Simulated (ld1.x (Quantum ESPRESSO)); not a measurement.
# Tungsten: generating and testing a TM potential, part 2 of 2

Task: generate the file, and judge it by its errors in other configurations, its logarithmic derivatives, its ghosts and its cutoff.

ld1.x (Quantum ESPRESSO) 7.5; PBEsol, fully relativistic. Step numbers count through all parts.

### Step 3. Testing the new file in other configurations

File W.test.in:

```
 &input
   title='W', zed=74., rel=2, dft='PBESOL', iswitch=2,
   config='[Xe] 4f14 5d4 6s1.75 6p0.25', rel_dist='average'
 /
 &test
   file_pseudo='W.UPF', nconf=8,
   configts(1)='5p6 5d4 6s1.75 6p0.25',
   configts(2)='5p6 5d4 6s2 6p0',
   configts(3)='5p6 5d4 6s1 6p0',
   configts(4)='5p6 5d4 6s0 6p0',
   configts(5)='5p6 5d3 6s2 6p0',
   configts(6)='5p5 5d4 6s2 6p0',
   configts(7)='5p6 5d4 6s0 6p2',
   configts(8)='5p6 5d4 6s1.5 6p0'
 /
```

On the command line:

```console
$ ld1.x < W.test.in > W.test.out
```

W.test.out, the pseudopotential blocks:

```text
     ---------------------- Testing the pseudopotential ----------------------

     W
     dirac relativistic calculation

     atomic number is 74.00   valence charge is 12.00
     dft =PBESOL   lsd =0 sic =0 latt =0  beta=0.20 tr2=1.0E-14
     mesh =1273 r(mesh) =  99.08072 xmin = -7.00 dx = 0.01250

     n l  j  nl             e AE (Ry)       e PS (Ry)    De AE-PS (Ry)
     2 1 0.5 5P   1( 2.00)       -3.72929       -3.72929       -0.00000
     2 1 1.5 5P   1( 4.00)       -3.00477       -3.00477        0.00000
     3 2 1.5 5D   1( 1.60)       -0.39220       -0.39220       -0.00000
     3 2 2.5 5D   1( 2.40)       -0.33798       -0.33798        0.00000
     1 0 0.5 6S   1( 1.75)       -0.44316       -0.44316        0.00000
     3 1 0.5 6P   1( 0.08)       -0.14188       -0.09538       -0.04650  !
     3 1 1.5 6P   1( 0.17)       -0.10421       -0.07866       -0.02554  !

     eps = 2.4E-15  iter = 19

     Etot =  -32322.144581 Ry,  -16161.072290 Ha, -439765.180241 eV
     Etotps =  -166.032830 Ry,     -83.016415 Ha,   -2258.991729 eV

     Ekin =      35.275802 Ry,      17.637901 Ha,     479.951740 eV
     Encl =    -124.761126 Ry,     -62.380563 Ha,   -1697.461594 eV
     Ehrt =      73.241859 Ry,      36.620929 Ha,     996.506253 eV
     Ecxc =     -89.621975 Ry,     -44.810987 Ha,   -1219.369084 eV
     (Ecc =     -73.124303 Ry,     -36.562151 Ha,    -994.906825 eV)
     Epseu=     -60.167390 Ry,     -30.083695 Ha,    -818.619044 eV

     ---------------------- End of pseudopotential test ----------------------

     ---------------------- Testing the pseudopotential ----------------------

     W
     [...]
     n l  j  nl             e AE (Ry)       e PS (Ry)    De AE-PS (Ry)
     2 1 0.5 5P   1( 2.00)       -3.69872       -3.69073       -0.00799  !
     2 1 1.5 5P   1( 4.00)       -2.97419       -2.96594       -0.00825  !
     3 2 1.5 5D   1( 1.60)       -0.36474       -0.35624       -0.00851  !
     3 2 2.5 5D   1( 2.40)       -0.31103       -0.30262       -0.00841  !
     1 0 0.5 6S   1( 2.00)       -0.42261       -0.41561       -0.00700  !
     3 1 0.5 6P   1( 0.00)       -0.12523       -0.07653       -0.04871  !
     3 1 1.5 6P   1( 0.00)       -0.08864       -0.06085       -0.02779  !

     eps = 4.1E-15  iter = 13

     Etot =  -32322.225560 Ry,  -16161.112780 Ha, -439766.282020 eV
     Etotps =  -166.121386 Ry,     -83.060693 Ha,   -2260.196598 eV
     dEtot_ae =      -0.080979 Ry
     dEtot_ps =      -0.088556 Ry,   Delta E=       0.007577 Ry

     [...]
     ---------------------- End of pseudopotential test ----------------------

     ---------------------- Testing the pseudopotential ----------------------

     W
     [...]
     n l  j  nl             e AE (Ry)       e PS (Ry)    De AE-PS (Ry)
     2 1 0.5 5P   1( 2.00)       -4.25110       -4.23743       -0.01367  !
     2 1 1.5 5P   1( 4.00)       -3.52730       -3.51443       -0.01287  !
     3 2 1.5 5D   1( 1.60)       -0.90015       -0.89120       -0.00895  !
     3 2 2.5 5D   1( 2.40)       -0.84276       -0.83413       -0.00863  !
     1 0 0.5 6S   1( 1.00)       -0.89844       -0.89454       -0.00390
     3 1 0.5 6P   1( 0.00)       -0.54196       -0.46327       -0.07869  !
     3 1 1.5 6P   1( 0.00)       -0.48218       -0.43413       -0.04805  !

     eps = 6.4E-15  iter =  7

     Etot =  -32321.569251 Ry,  -16160.784626 Ha, -439757.352483 eV
     Etotps =  -165.470648 Ry,     -82.735324 Ha,   -2251.342864 eV
     dEtot_ae =       0.575330 Ry
     dEtot_ps =       0.562181 Ry,   Delta E=       0.013148 Ry

     [...]
     ---------------------- End of pseudopotential test ----------------------

     ---------------------- Testing the pseudopotential ----------------------

     W
     [...]
     n l  j  nl             e AE (Ry)       e PS (Ry)    De AE-PS (Ry)
     2 1 0.5 5P   1( 2.00)       -4.88077       -4.86130       -0.01947  !
     2 1 1.5 5P   1( 4.00)       -4.15642       -4.13902       -0.01740  !
     3 2 1.5 5D   1( 1.60)       -1.49977       -1.49102       -0.00875  !
     3 2 2.5 5D   1( 2.40)       -1.43799       -1.42978       -0.00821  !
     1 0 0.5 6S   1( 0.00)       -1.41430       -1.41532        0.00102
     3 1 0.5 6P   1( 0.00)       -1.00469       -0.89708       -0.10761  !
     3 1 1.5 6P   1( 0.00)       -0.92373       -0.85678       -0.06695  !

     eps = 1.8E-15  iter =  7

     Etot =  -32320.415516 Ry,  -16160.207758 Ha, -439741.655124 eV
     Etotps =  -164.318509 Ry,     -82.159254 Ha,   -2235.667204 eV
     dEtot_ae =       1.729064 Ry
     dEtot_ps =       1.714321 Ry,   Delta E=       0.014743 Ry

     [...]
     ---------------------- End of pseudopotential test ----------------------

     ---------------------- Testing the pseudopotential ----------------------

     W
     [...]
     n l  j  nl             e AE (Ry)       e PS (Ry)    De AE-PS (Ry)
     2 1 0.5 5P   1( 2.00)       -4.44082       -4.44420        0.00338
     2 1 1.5 5P   1( 4.00)       -3.70853       -3.71005        0.00152
     3 2 1.5 5D   1( 1.20)       -1.03273       -1.02706       -0.00567  !
     3 2 2.5 5D   1( 1.80)       -0.97058       -0.96469       -0.00589  !
     1 0 0.5 6S   1( 2.00)       -0.96891       -0.96139       -0.00752  !
     3 1 0.5 6P   1( 0.00)       -0.59120       -0.49629       -0.09491  !
     3 1 1.5 6P   1( 0.00)       -0.52433       -0.46430       -0.06002  !

     eps = 6.8E-15  iter = 10

     Etot =  -32321.573104 Ry,  -16160.786552 Ha, -439757.404903 eV
     Etotps =  -165.476103 Ry,     -82.738052 Ha,   -2251.417079 eV
     dEtot_ae =       0.571477 Ry
     dEtot_ps =       0.556727 Ry,   Delta E=       0.014750 Ry

     [...]
     ---------------------- End of pseudopotential test ----------------------

     ---------------------- Testing the pseudopotential ----------------------

     W
     [...]
     n l  j  nl             e AE (Ry)       e PS (Ry)    De AE-PS (Ry)
     2 1 0.5 5P   1( 1.67)       -4.59562       -4.64577        0.05015  !
     2 1 1.5 5P   1( 3.33)       -3.84817       -3.88833        0.04015  !
     3 2 1.5 5D   1( 1.60)       -1.11560       -1.11919        0.00359
     3 2 2.5 5D   1( 2.40)       -1.04851       -1.05090        0.00239
     1 0 0.5 6S   1( 2.00)       -0.99371       -0.98234       -0.01137  !
     3 1 0.5 6P   1( 0.00)       -0.60339       -0.49972       -0.10367  !
     3 1 1.5 6P   1( 0.00)       -0.53317       -0.46759       -0.06558  !

     eps = 8.5E-15  iter = 13

     Etot =  -32318.582996 Ry,  -16159.291498 Ha, -439716.722412 eV
     Etotps =  -162.461772 Ry,     -81.230886 Ha,   -2210.405009 eV
     dEtot_ae =       3.561585 Ry
     dEtot_ps =       3.571058 Ry,   Delta E=      -0.009473 Ry

     [...]
     ---------------------- End of pseudopotential test ----------------------

     ---------------------- Testing the pseudopotential ----------------------

     W
     [...]
     n l  j  nl             e AE (Ry)       e PS (Ry)    De AE-PS (Ry)
     2 1 0.5 5P   1( 2.00)       -3.92117       -3.97304        0.05187  !
     2 1 1.5 5P   1( 4.00)       -3.19615       -3.24950        0.05335  !
     3 2 1.5 5D   1( 1.60)       -0.56005       -0.61209        0.05204  !
     3 2 2.5 5D   1( 2.40)       -0.50243       -0.55366        0.05124  !
     1 0 0.5 6S   1( 0.00)       -0.56173       -0.59934        0.03761  !
     3 1 0.5 6P   1( 0.67)       -0.23562       -0.19849       -0.03714  !
     3 1 1.5 6P   1( 1.33)       -0.18930       -0.17551       -0.01379  !

     eps = 4.3E-16  iter = 20

     Etot =  -32321.545531 Ry,  -16160.772766 Ha, -439757.029757 eV
     Etotps =  -165.353411 Ry,     -82.676706 Ha,   -2249.747769 eV
     dEtot_ae =       0.599050 Ry
     dEtot_ps =       0.679419 Ry,   Delta E=      -0.080369 Ry

     [...]
     ---------------------- End of pseudopotential test ----------------------

     ---------------------- Testing the pseudopotential ----------------------

     W
     [...]
     n l  j  nl             e AE (Ry)       e PS (Ry)    De AE-PS (Ry)
     2 1 0.5 5P   1( 2.00)       -3.96400       -3.95329       -0.01071  !
     2 1 1.5 5P   1( 4.00)       -3.23998       -3.22950       -0.01048  !
     3 2 1.5 5D   1( 1.60)       -0.62316       -0.61442       -0.00874  !
     3 2 2.5 5D   1( 2.40)       -0.56769       -0.55916       -0.00853  !
     1 0 0.5 6S   1( 1.50)       -0.65420       -0.64857       -0.00563  !
     3 1 0.5 6P   1( 0.00)       -0.32598       -0.26169       -0.06429  !
     3 1 1.5 6P   1( 0.00)       -0.27724       -0.23880       -0.03844  !

     eps = 9.8E-15  iter =  9

     Etot =  -32321.956955 Ry,  -16160.978477 Ha, -439762.627458 eV
     Etotps =  -165.855951 Ry,     -82.927975 Ha,   -2256.585166 eV
     dEtot_ae =       0.187626 Ry
     dEtot_ps =       0.176879 Ry,   Delta E=       0.010747 Ry

     [...]
     ---------------------- End of pseudopotential test ----------------------
```

Excitation and ionisation energies from 5p6 5d4 6s1.75 6p0.25, with the error of the potential. The frozen-core shift comes from a second all-electron run, not shown, with the core orbitals held at their reference shape; it is that run's ΔE less the relaxed one.

```tsv
valence configuration	charge	ΔE all-electron (eV)	error AE − PS (meV)	frozen-core shift (meV)
5p6 5d4 6s2 6p0	0	-1.102	+103	-0.1
5p6 5d4 6s1 6p0	+1	7.828	+179	+0.1
5p6 5d4 6s0 6p0	+2	23.525	+201	+1.1
5p6 5d3 6s2 6p0	+1	7.775	+201	+6.9
5p5 5d4 6s2 6p0	+1	48.458	-129	+104
5p6 5d4 6s0 6p2	0	8.150	-1093	+0.4
5p6 5d4 6s1.5 6p0	+0.5	2.553	+146	0.0
```

### Step 4. Scattering by logarithmic derivatives

Taken from the files of the generation run. The phase is arctan(r·u′/u) with u = r·R, unwrapped, with energies in Ry. A pole is an energy at which the radial function vanishes at the test radius. The pseudo phase is shifted by a multiple of π to meet the all-electron one at the reference energy. Levels narrower than the energy grid can be missing from the poles. The last column is the largest difference on the grid between −1 and +1 Ry.

| channel | radius (bohr) | reference (Ry) | poles AE | poles PS | window around the reference with phases within 0.05 rad (Ry) | largest difference near zero (rad) |
| --- | --- | --- | --- | --- | --- | --- |
| s | 2.66 | -0.44 | 2.08 | 1.74 | below 2.1 | 0.021 |
| p1/2 | 2.66 | -3.73 | -3.67, 3.32 | -3.67 | below -1.2 | 1.141 |
| p3/2 | 2.66 | -3.00 | -2.90, 3.94 | -2.90 | below -0.8 | 1.011 |
| d3/2 | 2.66 | -0.39 | 0.17 | 0.20 | below 1.4 | 0.030 |
| d5/2 | 2.66 | -0.34 | 0.28 | 0.31 | below 1.5 | 0.025 |

Phases (rad) along the scan:

| E (Ry) | p1/2 AE | p1/2 PS | p3/2 AE | p3/2 PS |
| --- | --- | --- | --- | --- |
| -5.00 | 1.377 | 1.380 | 1.380 | 1.382 |
| -4.48 | 1.353 | 1.357 | 1.362 | 1.365 |
| -3.96 | 1.251 | 1.258 | 1.332 | 1.336 |
| -3.44 | -1.722 | -1.718 | 1.247 | 1.254 |
| -2.92 | -1.782 | -1.774 | -1.552 | -1.550 |
| -2.40 | -1.819 | -1.806 | -1.756 | -1.748 |
| -1.88 | -1.862 | -1.841 | -1.813 | -1.799 |
| -1.36 | -1.923 | -1.885 | -1.869 | -1.844 |
| -0.84 | -2.025 | -1.948 | -1.945 | -1.899 |
| -0.32 | -2.234 | -2.051 | -2.075 | -1.979 |
| 0.20 | -2.795 | -2.244 | -2.362 | -2.114 |
| 0.72 | -3.817 | -2.676 | -3.126 | -2.385 |
| 1.24 | -4.316 | -3.496 | -4.018 | -3.005 |
| 1.76 | -4.507 | -4.096 | -4.374 | -3.814 |
| 2.28 | -4.605 | -4.359 | -4.526 | -4.231 |
| 2.80 | -4.667 | -4.489 | -4.609 | -4.419 |
| 3.32 | -4.712 | -4.566 | -4.664 | -4.521 |
| 3.84 | -4.750 | -4.617 | -4.705 | -4.584 |
| 4.36 | -4.785 | -4.655 | -4.740 | -4.628 |
| 4.88 | -4.822 | -4.685 | -4.772 | -4.662 |

### Step 5. Plane-wave convergence, by spherical Bessel functions

A separate test, outside the generator: the pseudo-atom's Hamiltonian at the reference potential is diagonalised in spherical Bessel functions j_l(qr) that vanish at 20 bohr, with q² up to the cutoff.

All-electron valence levels (Ry): 5p1/2 -3.7293, 6p1/2 -0.1419, 5p3/2 -3.0048, 6p3/2 -0.1042, 5d3/2 -0.3922, 5d5/2 -0.3380, 6s -0.4432. The lowest levels of each channel (Ry) by cutoff; the last column sums, over occupied levels, occupation times the distance from the level at 400 Ry. A positive value at high cutoff is not a bound level.

| cutoff (Ry) | p1/2 #1 | p1/2 #2 | p3/2 #1 | p3/2 #2 | d3/2 #1 | d5/2 #1 | s #1 | f #1 | Σ f·Δε (mRy) |
| --- | --- | --- | --- | --- | --- | --- | --- | --- | --- |
| 8 | -2.3955 | -0.0760 | -2.2649 | -0.0662 | -0.0328 | -0.0349 | -0.4372 | 0.0969 | 6943.3 |
| 12 | -3.2765 | -0.0923 | -2.8215 | -0.0772 | -0.1897 | -0.1768 | -0.4409 | 0.0969 | 2353.8 |
| 15 | -3.5849 | -0.0946 | -2.9639 | -0.0784 | -0.2736 | -0.2467 | -0.4422 | 0.0969 | 862.8 |
| 21 | -3.7105 | -0.0951 | -3.0022 | -0.0786 | -0.3769 | -0.3273 | -0.4427 | 0.0969 | 98.7 |
| 30 | -3.7287 | -0.0953 | -3.0042 | -0.0786 | -0.3916 | -0.3376 | -0.4430 | 0.0969 | 5.4 |
| 40 | -3.7289 | -0.0953 | -3.0046 | -0.0786 | -0.3921 | -0.3379 | -0.4431 | 0.0969 | 1.7 |
| 45 | -3.7291 | -0.0953 | -3.0047 | -0.0786 | -0.3921 | -0.3379 | -0.4431 | 0.0969 | 0.7 |
| 55 | -3.7292 | -0.0954 | -3.0048 | -0.0786 | -0.3922 | -0.3380 | -0.4431 | 0.0969 | 0.1 |
| 400 | -3.7293 | -0.0954 | -3.0048 | -0.0786 | -0.3922 | -0.3380 | -0.4432 | 0.0969 | 0.0 |

The sum stays within 10 mRy from 30 Ry and within 1 mRy from 45 Ry. The sum leaves out empty levels, which can need more. Ghost test: no level below the all-electron spectrum of its channel (p1/2, p3/2, d3/2, d5/2, s, f tested).

### Step 6. What came out

The summary covers parts 1 to 2.

| quantity | value |
| --- | --- |
| cutoffs for 10 and 1 mRy, occupied levels | 30 Ry and 45 Ry |
| bound ghosts | none found |
| largest miss of a reference level | 633 meV (6p) |
| largest test error (AE − PS) | -1093 meV, for 5p6 5d4 6s0 6p2 |
| largest phase difference near zero energy, channels read | 1.141 rad |

Already in the reference configuration the 6p level is off by 633 meV; it has no partial wave or projector of its own. The worst unpolarised test, 5p6 5d4 6s0 6p2, is off by 1093 meV on 8.2 eV; by total energies transferability rates as poor. Freezing the core alone would shift it much less, so the error comes from the pseudisation. By its cutoff, 30 Ry for the looser tolerance, it is soft on the atom at that tolerance. It is free of bound ghosts as far as tested. Near zero energy the largest phase difference among the channels read is 1.14 rad, in the p1/2 channel. These are tests on the free atom; a crystal test is still owed.

Timing: the run behind this took 2.9 s (wall time) on one thread (processor not recorded).
